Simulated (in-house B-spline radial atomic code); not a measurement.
**No⁵⁴⁺: excited configurations in jj coupling**

How much energy does it take to promote electrons of No⁵⁴⁺ to other shells? Each configuration is solved by itself and compared with the reference.

Program: in-house B-spline radial atomic code version 1. Level of theory: Dirac-Hartree-Fock, average of configuration, Fermi nucleus, basis-set limit. These are calculated values, not measurements, unless marked.

## (1) Starting point

* element: nobelium (Z = 102)
* charge: +54
* electrons: 48
* configuration: 1s2 2s2 2p6 3s2 3p6 3d10 4s2 4p6 4d10 4f-2
* Hamiltonian: Dirac-Coulomb
* nucleus: Fermi, rms radius 5.899 fm

In configurations, a minus sign after the shell means j = l − 1/2 and a plus sign j = l + 1/2; the count of electrons follows.

Settings of the run:

```ini
Z = 102
electrons = 48.0
configuration = 1s2 2s2 2p6 3s2 3p6 3d10 4s2 4p6 4d10 4f-2
hamiltonian = dirac
method = hf
spin_polarised = False
nucleus = fermi
rms_radius = 5.8989240695087215
mass_number = 259
atomic_mass = 259.100998364
speed_of_light = 137.035999084
```

From the earlier run of the reference: total energy -34675.049741 hartree. Levels, eight at most:

| orbital | occupation | energy (eV) | <r> (bohr) |
| --- | --- | --- | --- |
| 3d3/2 | 4 | -7776.11 | 0.1168 |
| 3d5/2 | 6 | -7473.22 | 0.1224 |
| 4s1/2 | 2 | -4570.09 | 0.2573 |
| 4p1/2 | 2 | -4368.97 | 0.2527 |
| 4p3/2 | 4 | -3868.83 | 0.2836 |
| 4d3/2 | 4 | -3560.19 | 0.2721 |
| 4d5/2 | 6 | -3459.46 | 0.2809 |
| 4f5/2 | 2 | -3112.93 | 0.2533 |

## (2) Configuration 1s2 2s2 2p6 3s2 3p6 3d10 4s2 4p6 4d10 4f+1 8g+1

Settings: those of step 1 with these lines changed.

```diff
@@ -2,3 +2,3 @@
 electrons = 48.0
-configuration = 1s2 2s2 2p6 3s2 3p6 3d10 4s2 4p6 4d10 4f-2
+configuration = 1s2 2s2 2p6 3s2 3p6 3d10 4s2 4p6 4d10 4f+1 8g+1
 hamiltonian = dirac
```

Main fields of the result record, rounded:

```text
{
  "status": "converged",
  "iterations": 8,
  "energy [hartree]": {"total": -34584.0471731, "kinetic": 45738.9794307, "nuclear": -87040.2607501, "coulomb": 7163.98574345, "exact_exchange": -446.751597167},
  "breit [hartree]": {"gaunt": 60.20676, "retardation": -6.171359, "frequency_dependence": -1.660592},
  "qed [hartree]": {"self_energy": 53.93115, "uehling": -16.00086, "wichmann_kroll": 0.945956},
  "recoil [hartree]": 0.04077561,
  "total_with_corrections [hartree]": -34492.7553334,
  "orbitals [hartree, bohr; first row names the columns]": [
    ["name", "occ", "eps", "<r>"],
    ["1s1/2", 2.0, -5630.3283, 0.01162],
    ["2s1/2", 2.0, -1186.2856, 0.047824],
    ["2p1/2", 2.0, -1150.8431, 0.038103],
    ["2p3/2", 4.0, -912.2541, 0.049751],
    ["3s1/2", 2.0, -387.01266, 0.12441],
    ["3p1/2", 2.0, -370.91258, 0.11609],
    ["3p3/2", 4.0, -313.0517, 0.13607],
    ["3d3/2", 4.0, -288.66293, 0.1166],
    ["3d5/2", 6.0, -277.86211, 0.12232],
    ["4s1/2", 2.0, -170.34876, 0.25644],
    ["4p1/2", 2.0, -162.82679, 0.25179],
    ["4p3/2", 4.0, -144.47413, 0.28234],
    ["4d3/2", 4.0, -132.86585, 0.27092],
    ["4d5/2", 6.0, -129.52663, 0.27919],
    ["4f7/2", 1.0, -115.77164, 0.25513],
    ["8g9/2", 1.0, -24.358724, 1.5074]
  ],
  "sum_r [bohr^k]": {"-1": 853.688, "1": 9.286783, "2": 4.516619},
  "energy_minus_base [hartree]": 91.0025681,
  "energy_minus_base_with_corrections [hartree]": 90.9333417
}
```

Run time: 1.3 s. Hardware: 1 thread, shared host.

energy_minus_base is the energy less that of the reference run.

## (3) Configuration 1s2 2s2 2p6 3s2 3p6 3d10 4s2 4p6 4d10 4f+1 6d-1

Settings: those of step 2 with these lines changed.

```diff
@@ -2,3 +2,3 @@
 electrons = 48.0
-configuration = 1s2 2s2 2p6 3s2 3p6 3d10 4s2 4p6 4d10 4f+1 8g+1
+configuration = 1s2 2s2 2p6 3s2 3p6 3d10 4s2 4p6 4d10 4f+1 6d-1
 hamiltonian = dirac
```

Results of the run:

```text
{
  "status": "converged",
  "iterations": 8,
  "energy [hartree]": {"total": -34610.1357745, "kinetic": 45766.9228089, "nuclear": -87128.3811613, "coulomb": 7198.33440678, "exact_exchange": -447.011828827},
  "breit [hartree]": {"gaunt": 60.24567, "retardation": -6.177439, "frequency_dependence": -1.660203},
  "qed [hartree]": {"self_energy": 53.92943, "uehling": -16.00037, "wichmann_kroll": 0.945928},
  "recoil [hartree]": 0.04078361,
  "total_with_corrections [hartree]": -34518.8119807,
  "orbitals [hartree, bohr; first row names the columns]": [
    ["name", "occ", "eps", "<r>"],
    ["1s1/2", 2.0, -5629.4582, 0.01162],
    ["2s1/2", 2.0, -1185.4437, 0.047825],
    ["2p1/2", 2.0, -1150.0012, 0.038104],
    ["2p3/2", 4.0, -911.41006, 0.049753],
    ["3s1/2", 2.0, -386.26782, 0.12442],
    ["3p1/2", 2.0, -370.16158, 0.11611],
    ["3p3/2", 4.0, -312.31675, 0.13609],
    ["3d3/2", 4.0, -287.92043, 0.11662],
    ["3d5/2", 6.0, -277.1098, 0.12234],
    ["4s1/2", 2.0, -169.69855, 0.25652],
    ["4p1/2", 2.0, -162.181, 0.25186],
    ["4p3/2", 4.0, -143.83432, 0.28246],
    ["4d3/2", 4.0, -132.23777, 0.27102],
    ["4d5/2", 6.0, -128.88157, 0.27934],
    ["4f7/2", 1.0, -115.11458, 0.2553],
    ["6d3/2", 1.0, -50.449022, 0.76849]
  ],
  "sum_r [bohr^k]": {"-1": 854.5519, "1": 8.550609, "2": 2.60935},
  "energy_minus_base [hartree]": 64.9139667,
  "energy_minus_base_with_corrections [hartree]": 64.8766945
}
```

It took 1 s on 1 thread, shared host.

## (4) Run with 1s2 2s2 2p6 3s2 3p6 3d10 4s2 4p6 4d-4 4d+5 4f+2 5p+1

Settings: those of step 3 with these lines changed.

```diff
@@ -2,3 +2,3 @@
 electrons = 48.0
-configuration = 1s2 2s2 2p6 3s2 3p6 3d10 4s2 4p6 4d10 4f+1 6d-1
+configuration = 1s2 2s2 2p6 3s2 3p6 3d10 4s2 4p6 4d-4 4d+5 4f+2 5p+1
 hamiltonian = dirac
```

Results of the run:

```text
{
  "status": "converged",
  "iterations": 8,
  "energy [hartree]": {"total": -34626.8708533, "kinetic": 45783.521859, "nuclear": -87198.5220439, "coulomb": 7232.48545127, "exact_exchange": -444.356119723},
  "breit [hartree]": {"gaunt": 60.21256, "retardation": -6.177449, "frequency_dependence": -1.668899},
  "qed [hartree]": {"self_energy": 53.94004, "uehling": -16.00073, "wichmann_kroll": 0.9459664},
  "recoil [hartree]": 0.04078623,
  "total_with_corrections [hartree]": -34535.5785776,
  "orbitals [hartree, bohr; first row names the columns]": [
    ["name", "occ", "eps", "<r>"],
    ["1s1/2", 2.0, -5628.8092, 0.01162],
    ["2s1/2", 2.0, -1184.781, 0.047821],
    ["2p1/2", 2.0, -1149.3626, 0.038101],
    ["2p3/2", 4.0, -910.72927, 0.049744],
    ["3s1/2", 2.0, -385.36358, 0.12441],
    ["3p1/2", 2.0, -369.24734, 0.11609],
    ["3p3/2", 4.0, -311.4426, 0.13608],
    ["3d3/2", 4.0, -287.01226, 0.11659],
    ["3d5/2", 6.0, -276.23726, 0.12251],
    ["4s1/2", 2.0, -168.88957, 0.25669],
    ["4p1/2", 2.0, -161.38148, 0.25212],
    ["4p3/2", 4.0, -143.02876, 0.2828],
    ["4d3/2", 4.0, -131.47235, 0.27147],
    ["4d5/2", 5.0, -128.24223, 0.27955],
    ["4f7/2", 2.0, -114.24485, 0.25579],
    ["5p3/2", 1.0, -81.206518, 0.49655]
  ],
  "sum_r [bohr^k]": {"-1": 855.2395, "1": 8.261368, "2": 2.2098},
  "energy_minus_base [hartree]": 48.1788879,
  "energy_minus_base_with_corrections [hartree]": 48.1100975
}
```

Run time: 1.1 s. Hardware: 1 thread, shared host.

## (5) Run with 1s2 2s2 2p6 3s2 3p6 3d10 4s2 4p6 4d10 4f-1 7f-1

Settings: those of step 4 with these lines changed.

```diff
@@ -2,3 +2,3 @@
 electrons = 48.0
-configuration = 1s2 2s2 2p6 3s2 3p6 3d10 4s2 4p6 4d-4 4d+5 4f+2 5p+1
+configuration = 1s2 2s2 2p6 3s2 3p6 3d10 4s2 4p6 4d10 4f-1 7f-1
 hamiltonian = dirac
```

Results of the run:

```text
{
  "status": "converged",
  "iterations": 12,
  "energy [hartree]": {"total": -34594.4256501, "kinetic": 45751.5198928, "nuclear": -87078.3367082, "coulomb": 7179.24010441, "exact_exchange": -446.848939043},
  "breit [hartree]": {"gaunt": 60.24735, "retardation": -6.173324, "frequency_dependence": -1.659846},
  "qed [hartree]": {"self_energy": 53.92636, "uehling": -16.00059, "wichmann_kroll": 0.9459403},
  "recoil [hartree]": 0.04076218,
  "total_with_corrections [hartree]": -34503.0990073,
  "orbitals [hartree, bohr; first row names the columns]": [
    ["name", "occ", "eps", "<r>"],
    ["1s1/2", 2.0, -5629.9511, 0.01162],
    ["2s1/2", 2.0, -1185.9014, 0.047824],
    ["2p1/2", 2.0, -1150.4625, 0.038103],
    ["2p3/2", 4.0, -911.86719, 0.04975],
    ["3s1/2", 2.0, -386.66373, 0.12442],
    ["3p1/2", 2.0, -370.62895, 0.11612],
    ["3p3/2", 4.0, -312.66787, 0.13607],
    ["3d3/2", 4.0, -288.44768, 0.11668],
    ["3d5/2", 6.0, -277.41542, 0.12229],
    ["4s1/2", 2.0, -170.07637, 0.25649],
    ["4p1/2", 2.0, -162.64549, 0.25182],
    ["4p3/2", 4.0, -144.17358, 0.28244],
    ["4d3/2", 4.0, -132.75854, 0.27088],
    ["4d5/2", 6.0, -129.15918, 0.27938],
    ["4f5/2", 1.0, -116.13609, 0.25333],
    ["7f5/2", 1.0, -34.132374, 1.1144]
  ],
  "sum_r [bohr^k]": {"-1": 854.0612, "1": 8.893855, "2": 3.350808},
  "energy_minus_base [hartree]": 80.6240912,
  "energy_minus_base_with_corrections [hartree]": 80.5896678
}
```

It took 1.4 s on 1 thread, shared host.

Radial density 4πr²n(r) and radial functions P(r) = rR(r):

```
r (bohr)      4πr²n    4f5/2    7f5/2
 0.00130      54.99   0.0000   0.0000
 0.00199      84.87   0.0000   0.0000
 0.00303      120.8   0.0000   0.0000
 0.00462      154.2   0.0001   0.0000
 0.00704      169.2   0.0003   0.0001
  0.0107      157.5   0.0014   0.0006
  0.0163      145.6   0.0058   0.0025
  0.0249      175.7   0.0235   0.0100
  0.0379      202.2   0.0867   0.0365
  0.0578      168.6   0.2844   0.1164
  0.0881      188.8   0.7694   0.2929
   0.134      147.1   1.5724   0.4833
   0.204      90.36   2.1623   0.2376
   0.312      78.03   1.6463  -0.6593
   0.475      8.726   0.5612  -0.3080
   0.723     0.7680   0.1188   0.8396
    1.10      1.108  -0.0765  -1.0494
    1.68     0.2879  -0.0394  -0.5351
    2.56  0.0001236  -0.0008  -0.0111
    3.90  5.327e-10   0.0000   0.0000
```

On the record's full grid the radial density has clear maxima near r = 0.0070, 0.038, 0.11, 0.25, 1.4 bohr.

## (6) Configuration 1s2 2s2 2p6 3s2 3p6 3d10 4s2 4p6 4d-3 4d+6 4f-2 8f+1

Settings: those of step 5 with these lines changed.

```diff
@@ -2,3 +2,3 @@
 electrons = 48.0
-configuration = 1s2 2s2 2p6 3s2 3p6 3d10 4s2 4p6 4d10 4f-1 7f-1
+configuration = 1s2 2s2 2p6 3s2 3p6 3d10 4s2 4p6 4d-3 4d+6 4f-2 8f+1
 hamiltonian = dirac
```

Results of the run:

```text
{
  "status": "converged",
  "iterations": 8,
  "energy [hartree]": {"total": -34569.6791689, "kinetic": 45719.1953777, "nuclear": -87010.7387719, "coulomb": 7165.37289485, "exact_exchange": -443.508669524},
  "breit [hartree]": {"gaunt": 60.12847, "retardation": -6.159381, "frequency_dependence": -1.660293},
  "qed [hartree]": {"self_energy": 53.92667, "uehling": -16.00149, "wichmann_kroll": 0.945991},
  "recoil [hartree]": 0.04071684,
  "total_with_corrections [hartree]": -34478.4584792,
  "orbitals [hartree, bohr; first row names the columns]": [
    ["name", "occ", "eps", "<r>"],
    ["1s1/2", 2.0, -5630.6229, 0.01162],
    ["2s1/2", 2.0, -1186.4054, 0.047817],
    ["2p1/2", 2.0, -1150.9752, 0.038096],
    ["2p3/2", 4.0, -912.37869, 0.04974],
    ["3s1/2", 2.0, -386.79091, 0.12439],
    ["3p1/2", 2.0, -370.79922, 0.1161],
    ["3p3/2", 4.0, -312.77785, 0.13604],
    ["3d3/2", 4.0, -288.60855, 0.11683],
    ["3d5/2", 6.0, -277.55637, 0.12224],
    ["4s1/2", 2.0, -170.15573, 0.25657],
    ["4p1/2", 2.0, -162.589, 0.25187],
    ["4p3/2", 4.0, -144.30307, 0.28255],
    ["4d3/2", 3.0, -133.02508, 0.27074],
    ["4d5/2", 6.0, -129.3198, 0.27951],
    ["4f5/2", 2.0, -116.57394, 0.25165],
    ["8f7/2", 1.0, -25.385311, 1.5163]
  ],
  "sum_r [bohr^k]": {"-1": 853.3985, "1": 9.275928, "2": 4.521437},
  "energy_minus_base [hartree]": 105.370572,
  "energy_minus_base_with_corrections [hartree]": 105.230196
}
```

Wall time 1.2 s (1 thread, shared host).

## (7) Run with 1s2 2s2 2p6 3s2 3p6 3d10 4s2 4p6 4d10 4f+2

Settings: those of step 6 with these lines changed.

```diff
@@ -2,3 +2,3 @@
 electrons = 48.0
-configuration = 1s2 2s2 2p6 3s2 3p6 3d10 4s2 4p6 4d-3 4d+6 4f-2 8f+1
+configuration = 1s2 2s2 2p6 3s2 3p6 3d10 4s2 4p6 4d10 4f+2
 hamiltonian = dirac
```

Results of the run:

```text
{
  "status": "converged",
  "iterations": 8,
  "energy [hartree]": {"total": -34672.9661807, "kinetic": 45824.1684895, "nuclear": -87341.3374405, "coulomb": 7294.12447465, "exact_exchange": -449.921704435},
  "breit [hartree]": {"gaunt": 60.23689, "retardation": -6.180725, "frequency_dependence": -1.659465},
  "qed [hartree]": {"self_energy": 53.92259, "uehling": -15.99882, "wichmann_kroll": 0.9458354},
  "recoil [hartree]": 0.04074651,
  "total_with_corrections [hartree]": -34581.6591356,
  "orbitals [hartree, bohr; first row names the columns]": [
    ["name", "occ", "eps", "<r>"],
    ["1s1/2", 2.0, -5627.3459, 0.01162],
    ["2s1/2", 2.0, -1183.2291, 0.047822],
    ["2p1/2", 2.0, -1147.8033, 0.038101],
    ["2p3/2", 4.0, -909.19495, 0.049749],
    ["3s1/2", 2.0, -384.00284, 0.12446],
    ["3p1/2", 2.0, -367.86688, 0.11613],
    ["3p3/2", 4.0, -310.11389, 0.13618],
    ["3d3/2", 4.0, -285.61392, 0.11667],
    ["3d5/2", 6.0, -274.91588, 0.12245],
    ["4s1/2", 2.0, -167.98736, 0.25725],
    ["4p1/2", 2.0, -160.41647, 0.25268],
    ["4p3/2", 4.0, -142.28165, 0.28351],
    ["4d3/2", 4.0, -130.55792, 0.27235],
    ["4d5/2", 6.0, -127.36474, 0.28062],
    ["4f7/2", 2.0, -113.36343, 0.25693]
  ],
  "sum_r [bohr^k]": {"-1": 856.6396, "1": 8.062313, "2": 2.033746},
  "energy_minus_base [hartree]": 2.08356052,
  "energy_minus_base_with_corrections [hartree]": 2.02953951
}
```

Run time: 0.87 s. Hardware: 1 thread, shared host.

## (8) The excitation energies

| net move | configuration | energy above the reference (eV) | with Breit, QED, recoil (eV) | largest <r> (bohr) |
| --- | --- | --- | --- | --- |
| 2×4f5/2 → 2×4f7/2 | 1s2 2s2 2p6 3s2 3p6 3d10 4s2 4p6 4d10 4f+2 | 56.697 | 55.227 | 0.284 |
| 4d5/2, 2×4f5/2 → 2×4f7/2, 5p3/2 | 1s2 2s2 2p6 3s2 3p6 3d10 4s2 4p6 4d-4 4d+5 4f+2 5p+1 | 1311.01 | 1309.14 | 0.497 |
| 2×4f5/2 → 4f7/2, 6d3/2 | 1s2 2s2 2p6 3s2 3p6 3d10 4s2 4p6 4d10 4f+1 6d-1 | 1766.40 | 1765.38 | 0.768 |
| 4f5/2 → 7f5/2 | 1s2 2s2 2p6 3s2 3p6 3d10 4s2 4p6 4d10 4f-1 7f-1 | 2193.89 | 2192.96 | 1.11 |
| 2×4f5/2 → 4f7/2, 8g9/2 | 1s2 2s2 2p6 3s2 3p6 3d10 4s2 4p6 4d10 4f+1 8g+1 | 2476.31 | 2474.42 | 1.51 |
| 4d3/2 → 8f7/2 | 1s2 2s2 2p6 3s2 3p6 3d10 4s2 4p6 4d-3 4d+6 4f-2 8f+1 | 2867.28 | 2863.46 | 1.52 |

What this shows: The lowest of them is 2×4f5/2 → 2×4f7/2 at 56.697 eV and the highest 4d3/2 → 8f7/2 at 2867.28 eV. Two partly filled shells share a symmetry and can mix in the average, which may lower the energy, for: 4f5/2 → 7f5/2. These are averages over configurations, without correlation, not spectroscopic levels.
